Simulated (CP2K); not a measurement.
# SiN2H5OF (SMILES N[Si](N)(O)F) at PM6

Aim: the energy change on altering one bond length of SiN2H5OF at PM6, from 2 runs. 

The calculation is run with CP2K 2026.2.

2 further runs of the same task are left out: 2 set aside as unsound or not needed. Runs told in other sessions of the task aren't counted.

## (1) The molecule

SiN2H5OF has 10 atoms, charge 0, and is taken as a singlet. As SMILES, `N[Si](N)(O)F`. Geometry: relaxed at PBE0-D4/def2-TZVP. This is one conformer, not always the lowest.

Bond lengths: N1–Si2 1.685 Å, Si2–N3 1.695 Å, Si2–O4 1.637 Å, Si2–F5 1.605 Å, N1–H6 1.004 Å, N1–H7 1.005 Å, N3–H8 1.005 Å, N3–H9 1.005 Å, O4–H10 0.958 Å. Some angles: N1–Si2–N3 109.0°, N1–Si2–O4 103.8°, N1–Si2–F5 116.8°, N3–Si2–O4 119.6°, N3–Si2–F5 102.6°, O4–Si2–F5 105.7°, Si2–N1–H6 122.0°, Si2–N1–H7 121.9°, Si2–N3–H8 121.3°, Si2–N3–H9 121.7°.

## (2) A single-point energy at PM6

The input, gas.inp:

```
&GLOBAL
    PROJECT_NAME gas
    RUN_TYPE ENERGY
    PRINT_LEVEL MEDIUM
&END GLOBAL
&FORCE_EVAL
    METHOD Quickstep
    &DFT
        CHARGE 0
        MULTIPLICITY 1
        ! Quickstep
        &QS
            METHOD PM6
            EPS_DEFAULT 1.0E-10
            &SE
                &COULOMB
                    CUTOFF [angstrom] 50
                    RC_RANGE [angstrom] 0
                &END COULOMB
                &EXCHANGE
                    CUTOFF [angstrom] 50
                    RC_RANGE [angstrom] 0
                &END EXCHANGE
            &END SE
        &END QS
        ! cluster boundary conditions
        &POISSON
            PERIODIC NONE
            POISSON_SOLVER ANALYTIC
        &END POISSON
        ! SCF settings
        &SCF
            SCF_GUESS ATOMIC
            EPS_SCF 1.0E-06
            MAX_SCF 150
            ADDED_MOS 8
            &DIAGONALIZATION
                ALGORITHM STANDARD
            &END DIAGONALIZATION
            &MIXING
                METHOD DIRECT_P_MIXING
                ALPHA 0.4
            &END MIXING
        &END SCF
        ! extra output
        &PRINT
            &MOMENTS
                PERIODIC F
                REFERENCE COM
                MAX_MOMENT 1
            &END MOMENTS
            &MO ON
                ENERGIES T
                OCCUPATION_NUMBERS T
                NDIGITS 6
                &EACH
                    QS_SCF 0
                &END EACH
                ADD_LAST NUMERIC
            &END MO
            &HIRSHFELD OFF
            &END HIRSHFELD
        &END PRINT
    &END DFT
    &SUBSYS
        &CELL
            ABC [angstrom] 11.4 12.3 11.5
            PERIODIC NONE
        &END CELL
        &COORD
            N      4.913950     7.522950     5.552250
            Si     5.393150     5.931150     5.278750
            N      4.841050     4.962450     6.554850
            O      7.000750     6.050150     4.991950
            F      4.775850     5.200450     3.990450
            H      4.001450     7.750650     5.904350
            H      5.376350     8.299550     5.112950
            H      4.588550     4.000450     6.408150
            H      5.090850     5.153850     7.509550
            H      7.398550     5.352650     4.470150
        &END COORD
    &END SUBSYS
&END FORCE_EVAL
```

Started as:

```sh
$ OMP_NUM_THREADS=1 cp2k.psmp gas.inp > gas.out
```

Log:

```text
CP2K| version string:                                       CP2K version 2026.2
[...]
 GLOBAL| Method name                                                        CP2K
[...]
 GLOBAL| Run type                                                         ENERGY
[...]
                             - Atoms:                                         10
[...]
                             - Spherical basis functions:                     30
[...]
 Number of electrons:                                                         32
[...]
     1 P_Mix/Diag. 0.40E+00    0.0     0.77768770       -39.2443921530 -3.92E+01
[...]
    16 DIIS/Diag.  0.25E-06    0.0     0.00000067       -46.5865779908 -1.41E-11
  *** SCF run converged in    16 steps ***
  Core-core repulsion energy [eV]:                           2313.53030354677730
  Core Hamiltonian energy [eV]:                             -2125.36952217470389
  Two-electron integral energy [eV]:                        -2911.69207528434345
  Electronic energy [eV]:                                   -3581.21555981687516
  Total energy [eV]:                                        -1267.68525627009808
  Atomic reference energy [eV]:                              1259.04992241204650
  Heat of formation [kcal/mol]:                              -199.13554525549009
[...]
 SE_DIPOLE| Moment [Debye]         -0.06600398       0.31152261      -1.46340656
 SE_DIPOLE| Derivative [a.u.]       0.00000000       0.00000000       0.00000000
 ENERGY| Total FORCE_EVAL ( QS ) energy [hartree]            -46.586577990764802
[...]
```

Run time: 0.42 s. Hardware: 1 thread of Arm Neoverse N1, shared host; peak memory 0.14 GiB.

## (3) The distorted shape at the same level

The input, calc.inp:

```
&GLOBAL
    PROJECT_NAME calc
    RUN_TYPE ENERGY
    PRINT_LEVEL MEDIUM
&END GLOBAL

&FORCE_EVAL
    METHOD QS
    &DFT
        # Quickstep
        &QS
            METHOD PM6
            EPS_DEFAULT 1.0E-10
            &SE
                &COULOMB
                    CUTOFF [angstrom] 50
                    RC_RANGE [angstrom] 0
                &END COULOMB
                &EXCHANGE
                    CUTOFF [angstrom] 50
                    RC_RANGE [angstrom] 0
                &END EXCHANGE
            &END SE
        &END QS
        # no periodic images
        &POISSON
            PERIODIC NONE
            POISSON_SOLVER ANALYTIC
        &END POISSON
        &SCF
            SCF_GUESS ATOMIC
            EPS_SCF 1.0E-06
            MAX_SCF 150
            ADDED_MOS 8
            &DIAGONALIZATION
                ALGORITHM STANDARD
            &END DIAGONALIZATION
            &MIXING
                METHOD DIRECT_P_MIXING
                ALPHA 0.4
            &END MIXING
        &END SCF
        # extra output
        &PRINT
            &MOMENTS
                PERIODIC F
                REFERENCE COM
                MAX_MOMENT 1
            &END MOMENTS
            &MO ON
                ENERGIES T
                OCCUPATION_NUMBERS T
                NDIGITS 6
                &EACH
                    QS_SCF 0
                &END EACH
                ADD_LAST NUMERIC
            &END MO
            &HIRSHFELD OFF
            &END HIRSHFELD
        &END PRINT
    &END DFT
    # atoms, cell and kinds
    &SUBSYS
        # vacuum box
        &CELL
            ABC 11.9 12.3 11.7
            PERIODIC NONE
        &END CELL
        &COORD
            N      4.925260     7.522950     5.725493
            Si     5.404460     5.931150     5.451993
            N      4.852360     4.962450     6.728093
            O      7.012060     6.050150     5.165193
            F      4.787160     5.200450     4.163693
            H      4.012760     7.750650     6.077593
            H      5.387660     8.299550     5.286193
            H      4.599860     4.000450     6.581393
            H      5.102160     5.153850     7.682793
            H      7.887240     4.515616     4.017207
        &END COORD
    &END SUBSYS
&END FORCE_EVAL
```

Started as:

```sh
$ OMP_NUM_THREADS=1 cp2k.psmp calc.inp > calc.out
```

Log:

```text
CP2K| version string:                                       CP2K version 2026.2
[...]
 GLOBAL| Method name                                                        CP2K
[...]
 GLOBAL| Run type                                                         ENERGY
[...]
                             - Atoms:                                         10
[...]
                             - Spherical basis functions:                     30
[...]
 Number of electrons:                                                         32
[...]
     1 P_Mix/Diag. 0.40E+00    0.0     0.97399574       -39.5195478542 -3.95E+01
[...]
    19 DIIS/Diag.  0.57E-07    0.0     0.00000027       -46.3840076307 -2.01E-12
  *** SCF run converged in    19 steps ***
  Core-core repulsion energy [eV]:                           2264.32352543723664
  Core Hamiltonian energy [eV]:                             -2123.84293151715065
  Two-electron integral energy [eV]:                        -2805.30726072917423
  Electronic energy [eV]:                                   -3526.49656188173822
  Total energy [eV]:                                        -1262.17303644450158
  Atomic reference energy [eV]:                              1259.04992241204650
  Heat of formation [kcal/mol]:                               -72.02072623609372
[...]
 SE_DIPOLE| Moment [Debye]         -3.25935992       3.33268674       1.19967641
 SE_DIPOLE| Derivative [a.u.]       0.00000000       0.00000000       0.00000000
 ENERGY| Total FORCE_EVAL ( QS ) energy [hartree]            -46.384007630703216
[...]
```

Wall time 0.42 s (1 thread of Arm Neoverse N1, shared host); peak memory 0.14 GiB.

## (4) Summary of results

Level: PM6.

| quantity | value |
| --- | --- |
| first shape: total energy | -46.58658 Eh |
| first shape: dipole moment | 1.50 D |
| first shape: HOMO energy | -9.92 eV |
| first shape: LUMO energy | 1.19 eV |
| first shape: HOMO–LUMO gap | 11.11 eV |
| first shape: heat of formation | -199.1 kcal/mol |
| distorted shape: total energy | -46.38401 Eh |
| distorted shape: dipole moment | 4.81 D |
| distorted shape: HOMO energy | -9.12 eV |
| distorted shape: LUMO energy | -3.16 eV |
| distorted shape: HOMO–LUMO gap | 5.96 eV |
| distorted shape: heat of formation | -72.0 kcal/mol |
| energy change with the O4–H10 bond stretched from 0.958 to 2.107 Å | 5.512 eV |

**Reading.** One bond (distorted shape) is far stretched, which a spin-restricted single reference describes badly. With the O4–H10 bond stretched from 0.958 to 2.107 Å the energy rises by 5.51 eV (532 kJ/mol). The first shape isn't relaxed at this level, so the change isn't measured from a minimum. A restricted reference can't describe the breaking bond well at this length.
